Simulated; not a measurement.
# A two-dimensional sheet of HfO₂ of the 1H type: a line through a two-coordinate scan, part 2 of 2

Aim: follow the energy of a two-dimensional sheet of HfO₂ of the 1H type (3 atoms in the cell) along one coordinate, lattice constant a of the sheet (both vectors scaled alike), with the other held at thickness: height of O2 above O3, all heights scaled alike = 2.251 Å.

DFT PBE+D3(BJ), scalar-relativistic, plane waves, PAW. The steps go on from the part before.

## (7) Grid point (3.358 Å, 2.251 Å)

Input file input.yaml:

```yaml
crystal:
  lattice:
    - [3.358, 0.0, 0.0]
    - [-1.679, 2.9081133059, 0.0]
    - [0.0, 0.0, 32.0]
  atoms:
    - { symbol: Hf, position: [0.0, 0.0, 0.5] }
    - { symbol: O, position: [0.3333333333, 0.6666666667, 0.535171875] }
    - { symbol: O, position: [0.3333333333, 0.6666666667, 0.464828125] }
  periodic: [true, true, false]
basis:
  ecutwfc: 420
kpoints:
  mp_grid: { grid: [12, 12, 1] }
hamiltonian:
  xc: pbe
  pseudopotentials: { kind: paw, paw: { folder: soft_1 } }
  dispersion: d3bj
scf:
  occupations: { method: gaussian, width: 0.02 }
output:
  forces: true
  stress: true
  eigenvalues: true
```

On the command line:

```console
$ dft run input.yaml --threads 1 --pin off --max-ram 3072MiB --backend cpu --events-out ev --progress --plain --runs-dir out
```

Standard output:

```text
Warning: RAYON_NUM_THREADS=1 ignored (pool sized by the plan → 1); use --threads N
Engine: dft, aarch64-unknown-linux-gnu
Pseudopotentials: kind: paw
Pseudopotential: Hf, paw, valence charge 26, recommended cutoff 420 eV (normal), <dir>
Pseudopotential: O, paw, valence charge 6, recommended cutoff 420 eV (normal), <dir>
Functional definition: PBE
  parameter kappa = 0.804
  parameter beta = 0.06672455060314922
  exchange = pbe_x(kappa = kappa, mu = beta*pi^2/3)
  correlation = pbe_c(beta = beta)
Crystal: 3 atoms, lattice volume = 312.494 Å³
Basis set: ecut = 420 eV, 6143 PW (Γ), exchange–correlation on 48×48×432 points (8 copies of the dense FFT grid, shifted against one another)
Bands: 23, of which v1, the nominal top of the filled ones, is band 19 counted from 1 (18 counted from 0)
Symmetry: 12 space group operations
Space group: P-6m2 (ITA 187), of the structure as read, at distance tolerance 6.8e-5 Å
k-points: 19 of 144 (time reversal used)
Non-local potential: Hf, projectors of the file, l = 0: 3, l = 1: 2, l = 2: 2, l = 3: 3
Non-local potential: O, projectors of the file, l = 0: 2, l = 1: 2, l = 2: 1
PAW form: soft (Blöchl's): semilocal exchange-correlation on the pseudo side does not see the compensation charge
PAW one-centre angular grid: Hf, 590 points (default); XC on 64 Gauss nodes
PAW one-centre angular grid: O, 110 points (default); XC on 64 Gauss nodes
Initial density: superposition of atomic densities (neutral atoms: chi_scale 0, normalization atom)
Initial wavefunctions: pseudopotential atomic-orbital guess
Functional: x = pbe(κ = 0.804, μ = 0.2195149727645171), c = pbe(β = 0.06672455060314922)
SCF iter   1: F=—  HF=-16864.666554 eV  |F-HF|=—  |Δ(HF+E_count)|=         —  Δρ=6.95e-2  dr2=1.88e1  ethr=3.10e-3  ⟨swp⟩=9.2  Hψ=2577  notcnv=0
preconditioner: auto → Resta (q_TF=auto, 1.920 Å⁻¹)  ε∞=1.5  [insulator: Δε(μ)=5.197 eV  Ē_g=17.209 eV  σ=0.020 eV  W_gap=1.00  n_scr=18 (ndim 8)  ℏωp=12.6 eV  f_vac=0.826  D(μ)=0.00/eV (n_scr^D=0)  ε∞_Penn≈1.5  vacuum switching on, ρ_ref=2.1e-2 e/Å³]
SCF iter   2: F=—  HF=-16862.019997 eV  |F-HF|=—  |Δ(HF+E_count)|=    2.65e0  Δρ=7.75e-2  dr2=1.78e1  ethr=3.10e-3  ⟨swp⟩=5.1  Hψ=1626  notcnv=0
preconditioner: auto → LDOS  [metal: Δε(μ)=0.006 eV  Ē_g=13.191 eV  σ=0.020 eV  W_gap=0.16  n_scr=18 (ndim 8)  ℏωp=11.5 eV  f_vac=0.833  D(μ)=23.08/eV (n_scr^D=222)  β→1.0]
SCF iter   3: F=—  HF=-16860.067119 eV  |F-HF|=—  |Δ(HF+E_count)|=    1.95e0  Δρ=1.61e-2  dr2=1.15e0  ethr=3.10e-3  ⟨swp⟩=4.8  Hψ=1394  notcnv=0
SCF iter   4: F=—  HF=-16859.928748 eV  |F-HF|=—  |Δ(HF+E_count)|=   1.38e-1  Δρ=5.74e-3  dr2=2.44e-1  ethr=3.02e-3  ⟨swp⟩=3.7  Hψ=1144  notcnv=0
SCF iter   5: F=—  HF=-16859.862455 eV  |F-HF|=—  |Δ(HF+E_count)|=   6.63e-2  Δρ=4.71e-3  dr2=1.18e-1  ethr=6.41e-4  ⟨swp⟩=3.5  Hψ=1019  notcnv=0
SCF iter   6: F=—  HF=-16859.834925 eV  |F-HF|=—  |Δ(HF+E_count)|=   2.75e-2  Δρ=1.31e-3  dr2=7.24e-3  ethr=3.10e-4  ⟨swp⟩=3.0  Hψ=752  notcnv=0
SCF iter   7: F=—  HF=-16859.833045 eV  |F-HF|=—  |Δ(HF+E_count)|=   1.88e-3  Δρ=4.27e-4  dr2=7.85e-4  ethr=1.91e-5  ⟨swp⟩=3.4  Hψ=1120  notcnv=0
SCF iter   8: F=—  HF=-16859.832895 eV  |F-HF|=—  |Δ(HF+E_count)|=   1.49e-4  Δρ=1.86e-4  dr2=1.43e-4  ethr=2.07e-6  ⟨swp⟩=2.9  Hψ=791  notcnv=0
SCF iter   9: F=—  HF=-16859.832866 eV  |F-HF|=—  |Δ(HF+E_count)|=   2.98e-5  Δρ=2.79e-5  dr2=3.71e-6  ethr=3.76e-7  ⟨swp⟩=3.0  Hψ=901  notcnv=0
SCF iter  10: F=—  HF=-16859.832836 eV  |F-HF|=—  |Δ(HF+E_count)|=   2.92e-5  Δρ=4.86e-6  dr2=6.71e-8  ethr=2.63e-10  ⟨swp⟩=10.3  Hψ=3664  notcnv=0
SCF iter  11: F=-16859.832836 eV  HF=-16859.832836 eV  |F-HF|=4.27e-9  |Δ(HF+E_count)|=   3.48e-9  Δρ=9.09e-7  dr2=2.62e-9  ethr=1.76e-10  ⟨swp⟩=4.4  Hψ=2147  notcnv=0
SCF 1 converged in 11 iterations: F = -16859.832836 eV  dr2 = 2.62e-9
SCF converged after 11 iterations
Free energy (F): -16859.832836 eV
Harris-Foulkes:  -16859.832836 eV  (|F-HF|=4.27e-9)
Internal energy: -16859.832836 eV  (E = F + TS)
E sigma→0 (E₀):  -16859.832836 eV
Fermi energy:    -6.643987 eV
--- Per-component energies (eV) ---
  E_band       = -859.698121
  E_kinetic    = 731.073330
  E_local      = -102391.268764  (includes V_loc(G=0)·N_el)
  E_nonlocal   = 165.632591
  E_hartree    = 50604.492028
  E_xc         = -405.892621
  E_vxc        = -432.357758  (∫ρ·V_xc dr)
  E_paw        = -8020.711348  (= ΣΔE_a)
  E_vpaw       = -141.770920  (= ΣTr[D̂ρ^β])
  E_aug_tail   = 0.001697  (compensation charges beyond the density's cutoff)
  E_ewald      = 42457.130674
  E_disp       = -0.290425  (pairwise vdW)
  E_smearing   = -0.000000  (= −TS)
  E_closure    = 0.000000  (closes the sum)
  Σ components = -16859.832836   (vs F -16859.832836, Δ=0.00e0)
--- Forces (eV/Å), atoms counted from 1 ---
  atom   1  Hf     0.00000000    -0.00000000     0.00000000
  atom   2  O      0.00000000    -0.00000000     0.46587637
  atom   3  O      0.00000000    -0.00000000    -0.46587637
  max |Σ_I F_I| component: 3.70e-16 eV/Å
--- 2D stress c σ (N/m, compression-positive) ---
      -14.372488       0.000000       0.000000
        0.000000     -14.372488       0.000000
        0.000000       0.000000       0.000000
  P = ½ c Tr σ = -14.3725 N/m
--- Band table (eV; the first three rows and the last of 19) ---
  k-point 0: bands = ["-69.6948", "-38.3003", "-38.0923", "-38.0923", "-25.1835", "-23.3812", "-19.6001", "-19.5966", "-19.5966", "-19.5767", "-19.5767", "-19.5757", "-19.5606", "-11.5905", "-10.9218", "-10.9218", "-9.4801", "-9.4801", "-7.4410", "-4.9207", "-3.3617", "-2.2095", "-2.2095"]
  k-point 1: bands = ["-69.6935", "-38.2939", "-38.1242", "-38.0985", "-25.1290", "-23.3999", "-19.5991", "-19.5977", "-19.5949", "-19.5790", "-19.5782", "-19.5766", "-19.5575", "-11.5156", "-11.0667", "-10.8429", "-9.5500", "-9.5353", "-7.4094", "-4.6049", "-3.6343", "-2.4362", "-2.1559"]
  k-point 2: bands = ["-69.6899", "-38.2765", "-38.2103", "-38.1156", "-24.9824", "-23.4509", "-19.5991", "-19.5974", "-19.5903", "-19.5871", "-19.5816", "-19.5772", "-19.5504", "-11.4711", "-11.2144", "-10.6248", "-9.7310", "-9.6823", "-7.3499", "-4.4855", "-3.4589", "-2.7207", "-2.1380"]
  k-point 18: bands = ["-69.6725", "-38.4608", "-38.3425", "-38.1920", "-24.3134", "-23.6842", "-19.6252", "-19.5964", "-19.5938", "-19.5922", "-19.5900", "-19.5732", "-19.5177", "-11.4216", "-11.0911", "-10.4256", "-10.3957", "-9.2049", "-7.4100", "-5.9848", "-3.8959", "-2.0246", "-0.7354"]
```

Run time: 16 s. Hardware: 1 thread of Arm Neoverse V1, shared host; peak memory 0.46 GiB.

Read from this run: gap on the mesh 1.32 eV; ionisation potential 7.30 eV; electron affinity 5.98 eV.

## (8) The line in numbers

The summary covers parts 1 to 2.

```
lattice constant a of the sheet (both vectors scaled alike) (Å)  step  energy (meV/atom)  slope (meV/atom per Å)  band gap on the k-mesh (eV)
                                                          2.860     3                400                   −3369                         2.40
                                                          2.943     4                175                   −2097                         2.28
                                                          3.026     5                 47                   −1025                         2.13
                                                          3.109     6                  0                    −127                         1.97
                                                          3.192     –                 21                     620                         1.76
                                                          3.275     –                 99                    1236                         1.54
                                                          3.358     7                223                    1739                         1.32
```

Energies count from the lowest point of the line. Rows without a step come from runs not printed here or follow by symmetry. Slopes come from the forces (and the stress, where the cell changes), not from differences of energies.

In words: Of the points computed the energy is lowest at 3.109 Å. Energies and slopes round the minimum, fitted together, put the minimum at 3.1219 Å, with a curvature of about 9600 meV/atom per Å². The well is lopsided: two grid steps out, the energy rises by 175 meV/atom towards smaller values and 99 meV/atom towards larger ones. The highest point computed, at 2.860 Å, lies 400 meV/atom above the lowest. This is one cut through a surface in two coordinates; the map's lowest point lies off it. These runs have no spin-orbit coupling; with Hf it would split and shift bands.

These are semilocal Kohn-Sham gaps, which aren't the measured quantity. Such gaps usually fall short of the measured ones.
